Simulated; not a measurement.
**LaPb3 (AuCu3 type): a single-point run**

Wanted: a converged single-point run for LaPb3 (AuCu3 type), and a check of what comes out. The structure is shown as the input types it.

Method: DFT r2SCAN, scalar-relativistic, plane waves, PAW.

1 further run of the same task is left out (it didn't finish). Runs told in other sessions of the task aren't counted.

### 1 The structure to begin with

The structure is cubic, space group Pm-3m (No. 221). Conventional cell: a = 4.949 Å, b = 4.949 Å, c = 4.949 Å, α = 90.00°, β = 90.00°, γ = 90.00°. Around La (site symmetry m-3m) lie 12 Pb at 3.50 Å. Pb (site symmetry 4/mmm) has 4 La at 3.50 Å and 8 Pb at 3.50 Å in its first shell of neighbours.

As a file:

```
La Pb
1.0
     4.94888    0.00000    0.00000
     0.00000    4.94888    0.00000
     0.00000    0.00000    4.94888
La Pb
1 3
Cartesian
  0.0000 0.0000 0.0000
  0.0000 2.4744 2.4744
  2.4744 2.4744 0.0000
  2.4744 0.0000 2.4744
```

### 2 Running it

The input, input.yaml:

```yaml
crystal:
  lattice:
    - [4.9488815891, 0.0, 0.0]
    - [0.0, 4.9488815891, 0.0]
    - [0.0, 0.0, 4.9488815891]
  atoms:
    - { symbol: La, position: [0.0, 0.0, 0.0] }
    - { symbol: Pb, position: [0.0, 0.5, 0.5] }
    - { symbol: Pb, position: [0.5, 0.5, 0.0] }
    - { symbol: Pb, position: [0.5, 0.0, 0.5] }
basis:
  ecutwfc: 500
  ecutrho_ratio: 2
kpoints:
  mp_grid: { grid: [8, 8, 8] }
hamiltonian:
  xc: r2scan
scf:
  occupations: { method: gaussian, width: 0.05 }
  max_iter: 80
output:
  forces: true
  stress: true
```

Run with:

```console
> dft run input.yaml --threads 4 --pin off --max-ram 7168MiB --backend cpu --events-out ev --progress --plain --runs-dir out
```

What it wrote (excerpt; [...] marks lines left out):

```text
Warning: basis.ecutrho_ratio = 2 (ecutrho = 1000 eV) is below the records' recommended 2000 eV
settings of this run that can trade accuracy for cost: basis.ecutrho_ratio < 4. Do not mix this run's numbers with those of runs without the same settings; the input reference describes each key
Warning: RAYON_NUM_THREADS=4 ignored (pool sized by the plan → 4); use --threads N
[...]
Pseudopotentials: kind: paw
Pseudopotential: La, paw, valence charge 11, recommended cutoff 500 eV (meta_gga), La.paw
Pseudopotential: Pb, paw, valence charge 14, recommended cutoff 500 eV (meta_gga), Pb.paw
Functional definition: r2SCAN
[...]
Crystal: 4 atoms, lattice volume = 121.205 Å³
Basis set: ecut = 500 eV, 3071 PW (Γ), exchange–correlation on 128×128×128 points (64 copies of the dense FFT grid, shifted against one another)
Bands: 31, of which v1, the nominal top of the filled ones, is band 27 counted from 1 (26 counted from 0)
Symmetry: 48 space group operations
Space group: Pm-3m (ITA 221), of the structure as read, at distance tolerance 4.9e-5 Å
k-points: 35 of 512
[...]
SCF iter   1: F=—  HF=-42029.430745 eV  |F-HF|=—  |Δ(HF+E_count)|=         —  Δρ=9.83e-3  dr2=2.64e-1  dr2_τ=1.24e-2  ethr=1.77e-3  ⟨swp⟩=7.1  Hψ=4782  notcnv=0
[...]
SCF iter   9: F=-42029.442570 eV  HF=-42029.442570 eV  |F-HF|=5.79e-9  |Δ(HF+E_count)|=   1.41e-9  Δρ=1.76e-6  dr2=9.34e-9  dr2_τ=1.00e-10  ethr=2.29e-10  ⟨swp⟩=11.1  Hψ=5575  notcnv=0
[...]
SCF converged after 9 iterations
Free energy (F): -42029.442570 eV
[...]
E sigma→0 (E₀):  -42029.440542 eV
Entropy (-TS):   -0.004057 eV (-1.014 meV/atom)
Fermi energy:    11.787111 eV
[...]
--- Forces (eV/Å), atoms counted from 1 ---
  atom   1  La    -0.00000000     0.00000000     0.00000000
  atom   2  Pb     0.00000000     0.00000000    -0.00000000
  atom   3  Pb     0.00000000     0.00000000     0.00000000
  atom   4  Pb     0.00000000     0.00000000     0.00000000
[...]
--- Stress (GPa, compression-positive) ---
        0.000860      -0.000000       0.000000
        0.000000       0.000860      -0.000000
        0.000000       0.000000       0.000860
  P = ⅓ Tr σ = 0.0009 GPa (0.009 kbar)
settings of this run that can trade accuracy for cost: basis.ecutrho_ratio < 4. Do not mix this run's numbers with those of runs without the same settings; the input reference describes each key
```

It took 12 s on 4 threads of Intel Xeon Platinum 8259CL at 2.50GHz (Skylake/Cascade Lake), shared host; peak memory 0.69 GiB.

### 3 A second look at the input

This run ends as converged, with warnings (cutoff below recommended). Its log warns: «basis.ecutrho_ratio = 2 (ecutrho = 1000 eV) is below the records' recommended 2000 eV»

In the input, basis.ecutrho_ratio is 2. What could go wrong: density grid too coarse. The run converged, but that does not make its result sound.

To check: set basis.ecutrho_ratio to 4.

### 4 A check with that setting changed

Besides the cure, the input differs in scf.max_iter, output requests.

input.yaml, as its differences from that of step 2:

```diff
@@ -12,3 +12,3 @@
   ecutwfc: 500
-  ecutrho_ratio: 2
+  ecutrho_ratio: 4
 kpoints:
@@ -19,3 +19,2 @@
   occupations: { method: gaussian, width: 0.05 }
-  max_iter: 80
 output:
@@ -23 +22,2 @@
   stress: true
+  eigenvalues: true
```

Run with:

```console
> dft run input.yaml --threads 4 --pin off --max-ram 7168MiB --backend cpu --events-out ev --progress --plain --runs-dir out
```

Excerpt of the output:

```text
[...]
Basis set: ecut = 500 eV, 3071 PW (Γ), exchange–correlation on 160×160×160 points (64 copies of the dense FFT grid, shifted against one another)
[...]
k-points: 35 of 512
[...]
SCF iter   1: F=—  HF=-42029.430302 eV  |F-HF|=—  |Δ(HF+E_count)|=         —  Δρ=9.84e-3  dr2=2.66e-1  dr2_τ=1.25e-2  ethr=1.77e-3  ⟨swp⟩=6.5  Hψ=4832  notcnv=0
preconditioner: auto → Resta (q_TF=auto, 2.377 Å⁻¹)  ε∞=3.4  [insulator: Δε(μ)=0.080 eV  Ē_g=15.678 eV  σ=0.050 eV  W_gap=0.62  n_scr=26 (ndim 8)  ℏωp=24.1 eV  f_vac=0.000  D(μ)=1.75/eV (n_scr^D=6)  ε∞_Penn≈3.4]
SCF iter   2: F=—  HF=-42029.441251 eV  |F-HF|=—  |Δ(HF+E_count)|=   1.09e-2  Δρ=3.03e-3  dr2=2.11e-2  dr2_τ=1.98e-3  ethr=5.01e-4  ⟨swp⟩=4.5  Hψ=2637  notcnv=0  defer=37
[...]
SCF iter   7: F=—  HF=-42029.442455 eV  |F-HF|=—  |Δ(HF+E_count)|=   7.00e-7  Δρ=1.82e-5  dr2=9.27e-7  dr2_τ=4.30e-9  ethr=3.31e-8  ⟨swp⟩=2.3  Hψ=1542  notcnv=0  defer=36
SCF iter   8: F=-42029.442456 eV  HF=-42029.442456 eV  |F-HF|=6.52e-9  |Δ(HF+E_count)|=   5.95e-7  Δρ=5.63e-6  dr2=3.28e-8  dr2_τ=5.19e-10  ethr=1.89e-10  ⟨swp⟩=11.1  Hψ=6686  notcnv=0
[...]
SCF converged after 8 iterations
Free energy (F): -42029.442456 eV
[...]
E sigma→0 (E₀):  -42029.440427 eV
[...]
Fermi energy:    11.787118 eV
[...]
  P = ⅓ Tr σ = 0.0013 GPa (0.013 kbar)
[...]
```

Wall time 9.7 s (4 threads of Intel Xeon Platinum 8259CL at 2.50GHz (Skylake/Cascade Lake), shared host); peak memory 0.81 GiB.

| run | ending | energy change | pressure (GPa) | gap (eV) | force (eV/Å) | cycles | time |
| --- | --- | --- | --- | --- | --- | --- | --- |
| first try | converged | 0.0 meV/atom | 0.0 | 0.00 | 0.00 | 9 | 12 s |
| second try | converged | 0 | 0.0 | 0.00 | 0.00 | 8 | 9.7 s |

### 5 Summary of results

```
                           quantity                      value
                          first try    converged, 9 SCF cycles
                 setting under test            ecutrho_ratio 2
                         second try    converged, 8 SCF cycles
energy (zero set by the potentials)             -42029.4425 eV
                           pressure                   0.00 GPa
                    gap on the mesh  none (metal on this mesh)
                      largest force                 0.000 eV/Å
```

What this shows: Both runs end at the same energy: the doubtful setting did not spoil the result here.
